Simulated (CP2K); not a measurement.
# SnH2SCl (SMILES [SH][SnH][Cl]): GFN2-xTB

What is the vertical ionisation energy of SnH2SCl at GFN2-xTB? 

The results are computed with CP2K 2026.2.

1 further run of the same task is left out (set aside as unsound or not needed).

### 1 The molecule

SnH2SCl: 5 atoms, total charge 0, spin state doublet. As SMILES, `[SH][SnH][Cl]`. Geometry: a GFN2-xTB relaxation, a rough one for these elements and not checked as a minimum. This is one conformer, not always the lowest.

Bond lengths: S1–Sn2 2.510 Å, Sn2–Cl3 2.364 Å, S1–H4 1.329 Å, Sn2–H5 1.982 Å. Angles: S1–Sn2–Cl3 102.8°, S1–Sn2–H5 102.6°, Cl3–Sn2–H5 108.3°, Sn2–S1–H4 97.0°.

### 2 Energy and gradient at GFN2-xTB

molecule.xyz reads:

```xyz
5

S     -1.526830    -0.666570    -0.414360
Sn     0.428290     0.414250     0.730750
Cl     1.695080    -1.439770     1.469640
H     -1.990830     0.427000    -1.009330
H      1.394280     1.265100    -0.776700
```

job.py reads:

```python
import numpy as np
from ase.io import read
from ase.calculators.cp2k import CP2K

atoms = read("molecule.xyz")
atoms.set_cell([19.7, 18.7, 18.5])
atoms.center()
template = """
&FORCE_EVAL
   METHOD Quickstep
   &DFT
      MULTIPLICITY 2
      UKS T
      # Quickstep
      &QS
         METHOD XTB
         EPS_DEFAULT 1.0E-10
         &XTB
            GFN_TYPE TBLITE
            &TBLITE
               METHOD GFN2
            &END TBLITE
            CHECK_ATOMIC_CHARGES F
         &END XTB
      &END QS
      &POISSON
         PERIODIC NONE
         POISSON_SOLVER ANALYTIC
      &END POISSON
      &SCF
         SCF_GUESS ATOMIC
         EPS_SCF 1.0E-07
         MAX_SCF 150
         ADDED_MOS 8
         &DIAGONALIZATION
            ALGORITHM STANDARD
         &END DIAGONALIZATION
         &MIXING
            METHOD DIRECT_P_MIXING
            ALPHA 0.4
         &END MIXING
      &END SCF
      # extra output
      &PRINT
         &MOMENTS
            PERIODIC F
            REFERENCE COM
            MAX_MOMENT 1
         &END MOMENTS
         &MO ON
            ENERGIES T
            OCCUPATION_NUMBERS T
            NDIGITS 6
            &EACH
               QS_SCF 0
            &END EACH
            ADD_LAST NUMERIC
         &END MO
         &HIRSHFELD OFF
         &END HIRSHFELD
      &END PRINT
   &END DFT
   &SUBSYS
   &END SUBSYS
&END FORCE_EVAL
"""
calc = CP2K(command="cp2k.psmp -s", label="gas", inp=template, basis_set=None, basis_set_file=None, potential_file=None, pseudo_potential=None, xc=None, cutoff=None, max_scf=None, charge=None, uks=False,
            force_eval_method=None, print_level="LOW", poisson_solver=None, stress_tensor=False)
atoms.calc = calc
print("E / eV:", round(atoms.get_potential_energy(), 6))
forces = atoms.get_forces()
print(np.array2string(forces, precision=5, suppress_small=True))
print("largest force / (eV/A): %.4f" % np.linalg.norm(forces, axis=1).max())
```

The run is started by

```
$ OMP_NUM_THREADS=1 python job.py
```

Log:

```text
E / eV: -298.861684
[[ 0.03024 -0.00005  0.0104 ]
 [-0.12614 -0.09573  0.16089]
 [-0.01553  0.00004 -0.00706]
 [ 0.00156  0.00089  0.00783]
 [ 0.10987  0.09484 -0.17206]]
largest force / (eV/A): 0.2257
```

gas.out:

```text
CP2K| version string:                                       CP2K version 2026.2
 CP2K| Input file name                                                   gas.inp

 GLOBAL| Basis set file name                                           BASIS_SET
 GLOBAL| Potential file name                                           POTENTIAL
 GLOBAL| Coordinate file name                                      __STD_INPUT__
 GLOBAL| Method name                                                        CP2K
 GLOBAL| Project name                                                        gas
 GLOBAL| Run type                                                   ENERGY_FORCE
 GLOBAL| FFT library                                                       FFTW3
 GLOBAL| Diagonalization library                                       ScaLAPACK
 GLOBAL| Global print level                                                  LOW
 GLOBAL| Total number of message passing processes                             1
 GLOBAL| Number of threads for this process                                    1
 GLOBAL| CPU model name                                                  UNKNOWN

 GENERATE|  Preliminary Number of Bonds generated:                             0
 GENERATE|  Achieved consistency in connectivity generation.

 *** WARNING in qs_kind_types.F:2330 :: Information provided in the input ***
 *** file regarding BASIS for KIND <S> will be ignored!                   ***

 *** WARNING in qs_kind_types.F:2330 :: Information provided in the input ***
 *** file regarding BASIS for KIND <Sn> will be ignored!                  ***

 *** WARNING in qs_kind_types.F:2330 :: Information provided in the input ***
 *** file regarding BASIS for KIND <Cl> will be ignored!                  ***

 *** WARNING in qs_kind_types.F:2330 :: Information provided in the input ***
 *** file regarding BASIS for KIND <H> will be ignored!                   ***

                  #####   #####        #     #   #     #       #
                 #     # #     #      #    ##### #     #   # #####  ####
                 #     # #           #       #   ###   #       #   #    #
                 #     #  #####     #        #   #  #  #   #   #   ######
                 #   # #       #   #         #   #   # #   #   #   #
                 #    #  #     #  #          #   #  #  # # #   #    #   #
                  #### #  #####  #           #   ###   ##  #   #     ###

                                   GFN2-xTB
                                 Version 0.0

 TOTAL NUMBERS AND MAXIMUM NUMBERS

  Total number of            - Atomic kinds:                                   4
                             - Atoms:                                          5
                             - Shell sets:                                    11
                             - Shells:                                        11
                             - Primitive Cartesian functions:                 39
                             - Cartesian basis functions:                     32
                             - Spherical basis functions:                     29

  Maximum angular momentum of the orbital basis functions:                     2

 SCF PARAMETERS         Density guess:                                    ATOMIC
                        --------------------------------------------------------
                        max_scf:                                             150
                        max_scf_history:                                       0
                        max_diis:                                              4
                        --------------------------------------------------------
                        eps_scf:                                        1.00E-07
                        eps_scf_history:                                0.00E+00
                        eps_diis:                                       1.00E-01
                        eps_eigval:                                     1.00E-05
                        --------------------------------------------------------
                        level_shift [a.u.]:                             0.000000
                        added MOs                                        19    8
                        --------------------------------------------------------
                        Mixing method:                           DIRECT_P_MIXING
                        --------------------------------------------------------
                        Smear method:                                FERMI_DIRAC
                        Electronic temperature [K]:                        300.0
                        Electronic temperature [a.u.]:                  9.50E-04
                        Accuracy threshold:                             1.00E-06
                        --------------------------------------------------------
                        No outer SCF

 Extrapolation method: initial_guess

 Spin 1

 Number of electrons:                                                         10
 Number of occupied orbitals:                                                 10
 Number of molecular orbitals:                                                29

 Spin 2

 Number of electrons:                                                          9
 Number of occupied orbitals:                                                  9
 Number of molecular orbitals:                                                17

 Number of orbital functions:                                                 29
 Number of independent orbital functions:                                     29

 SCF WAVEFUNCTION OPTIMIZATION

  Step     Update method      Time    Convergence         Total energy    Change
  ------------------------------------------------------------------------------
     1 TBLite/Diag 0.40E+00    0.0     0.73897396         4.4479188370  4.45E+00
     2 TBLite/Diag 0.40E+00    0.0     1.04636131        -3.9640614862 -8.41E+00
     3 TBLite/Diag 0.40E+00    0.0     0.32561833        -6.9471608484 -2.98E+00
     4 TBLite/Diag 0.40E+00    0.0     0.89447572       -10.8839854042 -3.94E+00
     5 TBLite/Diag 0.40E+00    0.0     0.14496045       -10.7141549401  1.70E-01
     6 TBLite/Diag 0.40E+00    0.0     0.04501044       -10.7033080863  1.08E-02
     7 TBLite/Diag 0.40E+00    0.0     0.03494186       -10.7853737772 -8.21E-02
     8 TBLite/Diag 0.40E+00    0.0     0.00945991       -10.7732642680  1.21E-02
     9 TBLite/Diag 0.40E+00    0.0     0.03085864       -10.8260177071 -5.28E-02
    10 TBLite/Diag 0.40E+00    0.0     0.05908567       -10.9047843564 -7.88E-02
    11 TBLite/Diag 0.40E+00    0.0     0.01597194       -10.8950247798  9.76E-03
    12 TBLite/Diag 0.40E+00    0.0     0.13836388       -10.9811595629 -8.61E-02
    13 TBLite/Diag 0.40E+00    0.0     0.00312086       -10.9807535427  4.06E-04
    14 TBLite/Diag 0.40E+00    0.0     0.02662588       -10.9802283373  5.25E-04
    15 TBLite/Diag 0.40E+00    0.0     0.00790012       -10.9799036743  3.25E-04
    16 TBLite/Diag 0.40E+00    0.0     0.07072826       -10.9809904709 -1.09E-03
    17 TBLite/Diag 0.40E+00    0.0     0.00906748       -10.9822764070 -1.29E-03
    18 TBLite/Diag 0.40E+00    0.0     0.01388170       -10.9829249087 -6.49E-04
    19 TBLite/Diag 0.40E+00    0.0     0.00847105       -10.9825443935  3.81E-04
    20 TBLite/Diag 0.40E+00    0.0     0.00230093       -10.9823578925  1.87E-04
    21 TBLite/Diag 0.40E+00    0.0     0.00885446       -10.9828195493 -4.62E-04
    22 TBLite/Diag 0.40E+00    0.0     0.00137686       -10.9828464011 -2.69E-05
    23 TBLite/Diag 0.40E+00    0.0     0.00509305       -10.9829415408 -9.51E-05
    24 TBLite/Diag 0.40E+00    0.0     0.00217554       -10.9829616243 -2.01E-05
    25 TBLite/Diag 0.40E+00    0.0     0.00153291       -10.9829650855 -3.46E-06
    26 TBLite/Diag 0.40E+00    0.0     0.00015188       -10.9829651837 -9.83E-08
    27 TBLite/Diag 0.40E+00    0.0     0.00021351       -10.9829652610 -7.73E-08
    28 TBLite/Diag 0.40E+00    0.0     0.00009391       -10.9829652661 -5.11E-09
    29 TBLite/Diag 0.40E+00    0.0     0.00006515       -10.9829652624  3.67E-09
    30 TBLite/Diag 0.40E+00    0.0     0.00004441       -10.9829652672 -4.80E-09
    31 TBLite/Diag 0.40E+00    0.0     0.00001047       -10.9829652673 -1.01E-10
    32 TBLite/Diag 0.40E+00    0.0     0.00000489       -10.9829652673  2.67E-11
    33 TBLite/Diag 0.40E+00    0.0     0.00001032       -10.9829652673  3.01E-11
    34 TBLite/Diag 0.40E+00    0.0     0.00000293       -10.9829652674 -7.81E-11
    35 TBLite/Diag 0.40E+00    0.0     0.00000113       -10.9829652674 -8.29E-12
    36 TBLite/Diag 0.40E+00    0.0     0.00000011       -10.9829652674 -7.46E-14
    37 TBLite/Diag 0.40E+00    0.0     0.00000020       -10.9829652674 -5.33E-15
    38 TBLite/Diag 0.40E+00    0.0     0.00000011       -10.9829652674 -4.09E-14
    39 TBLite/Diag 0.40E+00    0.0     0.00000003       -10.9829652674  5.33E-15

  *** SCF run converged in    39 steps ***

  Core Hamiltonian energy:                                    -10.98330858920317
  Repulsive potential energy:                                   0.01224884981147
  Electrostatic energy:                                        -0.00130902817467
  Self-consistent dispersion energy:                           -0.00374304384171
  Non-self consistent dispersion energy:                        0.00000132116821
  Correction for halogen bonding:                               0.00000000000000
  Electronic entropic energy:                                  -0.00000726228679
  Fermi energy:                                                -0.39087847337808

  Total energy:                                               -10.98296526736175
  Total energy (extrapolated to T->0):                        -10.98296163621836

 TB_DIPOLE| Dipole type                                             non-periodic
 TB_DIPOLE| Ref. Point [Bohr]      19.50941064      17.61777905      18.28746613
 TB_DIPOLE| Moment [a.u.]          -0.27811587       1.25970431      -0.02485916
 TB_DIPOLE| Moment [Debye]         -0.70689997       3.20184867      -0.06318567
 TB_DIPOLE| Derivative [a.u.]       0.00000000       0.00000000       0.00000000

 MO| ALPHA EIGENVALUES AND OCCUPATION NUMBERS
 MO|
 MO|  Index      Eigenvalue [a.u.]        Eigenvalue [eV]             Occupation
 MO|      1              -1.051155             -28.603381               1.000000
 MO|      2              -0.832500             -22.653485               1.000000
 MO|      3              -0.723867             -19.697420               1.000000
 MO|      4              -0.506170             -13.773593               1.000000
 MO|      5              -0.463584             -12.614775               1.000000
 MO|      6              -0.451352             -12.281913               1.000000
 MO|      7              -0.439627             -11.962857               1.000000
 MO|      8              -0.434804             -11.831628               1.000000
 MO|      9              -0.407750             -11.095446               1.000000
 MO|     10              -0.402004             -10.939086               0.999992
[... 15 lines of this table left out ...]
 MO|     26               0.072105               1.962065               0.000000
 MO|     27               0.343067               9.335323               0.000000
 MO|     28               0.479722              13.053905               0.000000
 MO|     29               0.559809              15.233175               0.000000
 MO| Sum:                                                               9.999992
 MO| E(Fermi):           -0.390878 a.u.        -10.636344 eV

 MO| BETA EIGENVALUES AND OCCUPATION NUMBERS
 MO|
 MO|  Index      Eigenvalue [a.u.]        Eigenvalue [eV]             Occupation
 MO|      1              -1.046917             -28.488070               1.000000
 MO|      2              -0.829489             -22.571531               1.000000
 MO|      3              -0.712660             -19.392452               1.000000
 MO|      4              -0.500611             -13.622312               1.000000
 MO|      5              -0.450596             -12.261338               1.000000
 MO|      6              -0.439087             -11.948172               1.000000
 MO|      7              -0.435664             -11.855023               1.000000
 MO|      8              -0.421347             -11.465422               1.000000
 MO|      9              -0.398250             -10.836928               0.999573
 MO|     10              -0.383525             -10.436254               0.000435
 MO|     11              -0.196591              -5.349517               0.000000
 MO|     12              -0.184523              -5.021130               0.000000
 MO|     13              -0.178646              -4.861215               0.000000
 MO|     14              -0.153784              -4.184676               0.000000
 MO|     15              -0.099424              -2.705476               0.000000
 MO|     16              -0.089397              -2.432617               0.000000
 MO|     17              -0.058172              -1.582941               0.000000
 MO| Sum:                                                               9.000008
 MO| E(Fermi):           -0.390878 a.u.        -10.636344 eV

 ENERGY| Total FORCE_EVAL ( QS ) energy [hartree]            -10.982965267361754

 -------------------------------------------------------------------------------
 -                                                                             -
 -                                T I M I N G                                  -
 -                                                                             -
 -------------------------------------------------------------------------------
 SUBROUTINE                       CALLS  ASD         SELF TIME        TOTAL TIME
                                MAXIMUM       AVERAGE  MAXIMUM  AVERAGE  MAXIMUM
 CP2K                                 1  1.0    0.083    0.083    0.271    0.271
 qs_forces                            1  2.0    0.000    0.000    0.171    0.171
 qs_energies                          1  3.0    0.000    0.000    0.166    0.166
 scf_env_do_scf                       1  4.0    0.000    0.000    0.159    0.159
 scf_env_do_scf_inner_loop           39  5.0    0.014    0.014    0.159    0.159
 qs_scf_new_mos                      39  6.0    0.001    0.001    0.118    0.118
 cp_dbcsr_plus_fm_fm_t               82  8.0    0.001    0.001    0.066    0.066
 calculate_dm_sparse                 80  7.0    0.001    0.001    0.066    0.066
 dbcsr_multiply_generic              82  9.0    0.003    0.003    0.050    0.050
 make_m2s                           164 10.0    0.002    0.002    0.026    0.026
 copy_dbcsr_to_fm                   156  7.5    0.002    0.002    0.022    0.022
 qs_diis_b_step                      38  7.0    0.001    0.001    0.020    0.020
 rebuild_ks_matrix                   40  6.9    0.000    0.000    0.019    0.019
 dbcsr_complete_redistribute        319  9.2    0.009    0.009    0.018    0.018
 build_tblite_ks_matrix              40  7.9    0.015    0.015    0.018    0.018
 -------------------------------------------------------------------------------

 -------------------------------------------------------------------------------
```

Wall time 1.6 s (1 thread of Arm Neoverse N1, shared host); peak memory 0.14 GiB.

(Part 1 of 2 ends here.)
